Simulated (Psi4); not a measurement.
# C4F6 (hexafluoro-1,3-butadiene): HSE06/def2-SVP

What is the vertical ionisation energy of C4F6 (hexafluoro-1,3-butadiene) at HSE06/def2-SVP? 

Program for the calculation: Psi4 1.11.

## 1. Starting point

The species is C4F6 (10 atoms), meant as a singlet with charge 0. As SMILES, `FC(F)=C(F)C(F)=C(F)F`. The shape is that of a PBE0-D4/def2-TZVP optimisation. This is one conformer, not always the lowest.

Bond lengths: F1–C2 1.305 Å, C2–F3 1.305 Å, C2–C4 1.331 Å, C4–F5 1.337 Å, C4–C6 1.449 Å, C6–F7 1.337 Å, C6–C8 1.331 Å, C8–F9 1.305 Å, C8–F10 1.305 Å. Some angles: F1–C2–F3 112.3°, F1–C2–C4 123.7°, F3–C2–C4 124.0°, C2–C4–F5 118.1°, C2–C4–C6 125.1°, F5–C4–C6 116.8°, C4–C6–F7 116.8°, C4–C6–C8 125.1°, F7–C6–C8 118.1°, C6–C8–F9 124.0°.

## 2. Energy and gradient at HSE06/def2-SVP

Input file input.in:

```
memory 2200 MB

molecule m {
  0 1
  F     -2.053810     1.662800     1.377130
  C     -0.968210     0.957120     1.216850
  F     -0.221410     0.945930     2.287420
  C     -0.667650     0.310880     0.093330
  F     -1.492030     0.446590    -0.950910
  C      0.469880    -0.568880    -0.081660
  F      0.861420    -1.269360     0.988150
  C      1.122480    -0.755840    -1.225950
  F      0.870130    -0.099570    -2.325770
  F      2.079220    -1.629640    -1.378580
  symmetry c1
  no_reorient
  no_com
}

set {
  puream               true
  e_convergence        1e-09
  d_convergence        1e-08
  scf_type             pk
  dft_radial_points    99
  dft_spherical_points 590
}

E, wfn = gradient("hse06/def2-SVP", return_wfn=True)
oeprop(wfn, "WIBERG_LOWDIN_INDICES", "DIPOLE", "MAYER_INDICES")
print_variables()
```

Launch:

```
$ psi4 -n 1 input.in input.out
```

input.out:

```text
[...]
  Running in c1 symmetry.
[...]
  Nuclear repulsion =  564.449320957718328
[...]
  Multiplicity = 1
[...]
  Nalpha       = 39
  Nbeta        = 39
[...]
    Number of basis functions: 140
[...]
   @RKS iter   1:  -750.02213689024893    1.10680e-01   3.75339e-03 ADIIS/DIIS
[...]
   @RKS iter  11:  -750.14262557317170   -5.68434e-11   5.44910e-09 DIIS
[...]
  @RKS Final Energy:  -750.14262557317170
   => Energetics <=
    Nuclear Repulsion Energy =            564.4493209577183279
    One-Electron Energy =               -2161.8531857101725109
    Two-Electron Energy =                 911.9936283395957162
    DFT Exchange-Correlation Energy =     -64.7323891603131898
    Empirical Dispersion Energy =           0.0000000000000000
    VV10 Nonlocal Energy =                  0.0000000000000000
    Total Energy =                       -750.1426255731716992
[...]
  -Total Gradient:
     Atom            X                  Y                   Z
    ------   -----------------  -----------------  -----------------
       1       -0.000401107837     0.000717870463     0.000652307030
       2        0.002631693705    -0.006104269262    -0.010765251556
       3       -0.000329311748     0.000541227810     0.000779807125
       4        0.002134330655     0.002688312728     0.010690689519
       5       -0.001000329479    -0.000138942568    -0.000559233065
       6        0.001568410598     0.002144007249    -0.010918139134
       7        0.000153890984    -0.000971104144     0.000608618116
       8       -0.006097560081     0.001569477316     0.010985304293
       9        0.000573079040    -0.000221858148    -0.000800254566
      10        0.000760912854    -0.000232549900    -0.000673471241
[...]
 Multipole Moments:
 ------------------------------------------------------------------------------------
     Multipole            Electronic (a.u.)      Nuclear  (a.u.)        Total (a.u.)
 ------------------------------------------------------------------------------------
 L = 1.  Multiply by 2.5417464519 to convert [e a0] to [Debye]
 Dipole X            :         -0.1841344            0.2469494            0.0628150
 Dipole Y            :         -0.2401097            0.3220660            0.0819563
 Dipole Z            :          0.0106951           -0.0143997           -0.0037046
 Magnitude           :                                                    0.1033261
[...]
```

Run time: 84 s. Hardware: 1 thread of AMD EPYC 7R43 (Zen 3), shared host; peak memory 1.5 GiB.

## 3. The doublet cation: a single-point energy at UHSE06/def2-SVP

Input file input.inp:

```
memory 2.2 GB

molecule m {
  1 2
  F
  C 1 r2
  F 2 r3 1 a3
  C 2 r4 1 a4 3 d4
  F 4 r5 2 a5 1 d5
  C 4 r6 2 a6 1 d6
  F 6 r7 4 a7 2 d7
  C 6 r8 7 a8 4 d8
  F 8 r9 6 a9 7 d9
  F 8 r10 9 a10 6 d10

  r2 = 1.304684
  r3 = 1.305356
  a3 = 112.32866
  r4 = 1.330511
  a4 = 123.67031
  d4 = 179.26539
  r5 = 1.337332
  a5 = 118.08758
  d5 = 3.42678
  r6 = 1.448645
  a6 = 125.05458
  d6 = -174.60949
  r7 = 1.337337
  a7 = 116.83114
  d7 = 32.77256
  r8 = 1.330504
  a8 = 118.08561
  d8 = -178.19974
  r9 = 1.305364
  a9 = 123.99728
  d9 = -177.39507
  r10 = 1.304674
  a10 = 112.32817
  d10 = 179.25987
  symmetry c1
  no_reorient
  no_com
}

set basis def2-SVP
set reference uks
set puream true
set e_convergence 1e-09
set d_convergence 1e-08
set scf_type pk
set dft_radial_points 99
set dft_spherical_points 590
set maxiter 100

energy_value, wavefunction = energy('hse06', return_wfn=True)
oeprop(wavefunction, 'MAYER_INDICES', 'LOWDIN_CHARGES', 'WIBERG_LOWDIN_INDICES', title='HSE06')
```

Launch:

```
$ psi4 -i input.inp -o input.out -n 1
```

input.out:

```text
[...]
  Running in c1 symmetry.
[...]
  Nuclear repulsion =  564.449344979433818
[...]
  Multiplicity = 2
[...]
  Nalpha       = 39
  Nbeta        = 38
[...]
    Number of basis functions: 140
[...]
   @UKS iter   1:  -749.73704789395663    3.95770e-01   2.95310e-03 ADIIS/DIIS
[...]
   @UKS iter  15:  -749.80320250547243    1.70530e-12   3.98662e-09 DIIS
[...]
   @S^2 Observed:                7.580095173E-01
[...]
    Orbital Energies [Eh]
    ---------------------
    Alpha Occupied:
       1A    -25.061711     2A    -25.061660     3A    -25.058096
       4A    -25.058094     5A    -25.034437     6A    -25.034433
       7A    -10.683551     8A    -10.683514     9A    -10.603861
      10A    -10.603597    11A     -1.554570    12A     -1.553446
      13A     -1.493438    14A     -1.491469    15A     -1.486077
      16A     -1.478903    17A     -1.109872    18A     -1.059459
      19A     -0.924912    20A     -0.886151    21A     -0.863996
      22A     -0.848747    23A     -0.832307    24A     -0.816722
      25A     -0.804105    26A     -0.795358    27A     -0.779200
      28A     -0.730080    29A     -0.712313    30A     -0.708954
      31A     -0.707247    32A     -0.701675    33A     -0.701635
      34A     -0.683299    35A     -0.676265    36A     -0.674775
[...]
  @UKS Final Energy:  -749.80320250547243
   => Energetics <=
    Nuclear Repulsion Energy =            564.4493449794338176
    One-Electron Energy =               -2143.6768027758498647
    Two-Electron Energy =                 893.7829555786123592
    DFT Exchange-Correlation Energy =     -64.3587002876687535
    Empirical Dispersion Energy =           0.0000000000000000
    VV10 Nonlocal Energy =                  0.0000000000000000
    Total Energy =                       -749.8032025054724272
[...]
 Multipole Moments:
 ------------------------------------------------------------------------------------
     Multipole            Electronic (a.u.)      Nuclear  (a.u.)        Total (a.u.)
 ------------------------------------------------------------------------------------
 L = 1.  Multiply by 2.5417464519 to convert [e a0] to [Debye]
 Dipole X            :         -0.1778759            0.0474612           -0.1304147
 Dipole Y            :         -0.0568673            0.0151731           -0.0416942
 Dipole Z            :          0.0152178           -0.0040757            0.0111422
 Magnitude           :                                                    0.1373701
[...]
```

Run time: 1.7 min. Hardware: 1 thread of AMD EPYC 7R43 (Zen 3), shared host; peak memory 1.5 GiB.

## 4. What came out

At HSE06/def2-SVP:

| quantity | value |
| --- | --- |
| singlet C4F6: total energy | -750.14263 Eh |
| singlet C4F6: dipole moment | 0.26 D |
| singlet C4F6: HOMO energy | -6.64 eV |
| singlet C4F6: LUMO energy | -1.29 eV |
| singlet C4F6: HOMO–LUMO gap | 5.34 eV |
| singlet C4F6: largest force on an atom | 0.651 eV/Å |
| doublet cation: total energy | -749.80320 Eh |
| doublet cation: HOMO energy (highest over α and β) | -13.66 eV |
| doublet cation: LUMO energy (lowest over α and β) | -11.82 eV |
| doublet cation: ⟨S²⟩ | 0.758 |
| vertical ionisation energy (to the doublet cation) | 9.236 eV |

The vertical ionisation energy comes to 9.24 eV (213 kcal/mol). The largest force (singlet C4F6) is 0.65 eV/Å: the shape isn't a stationary point for this species at this level. The negative HOMO energy of the first species, 6.64 eV, lies 2.60 eV below that difference.
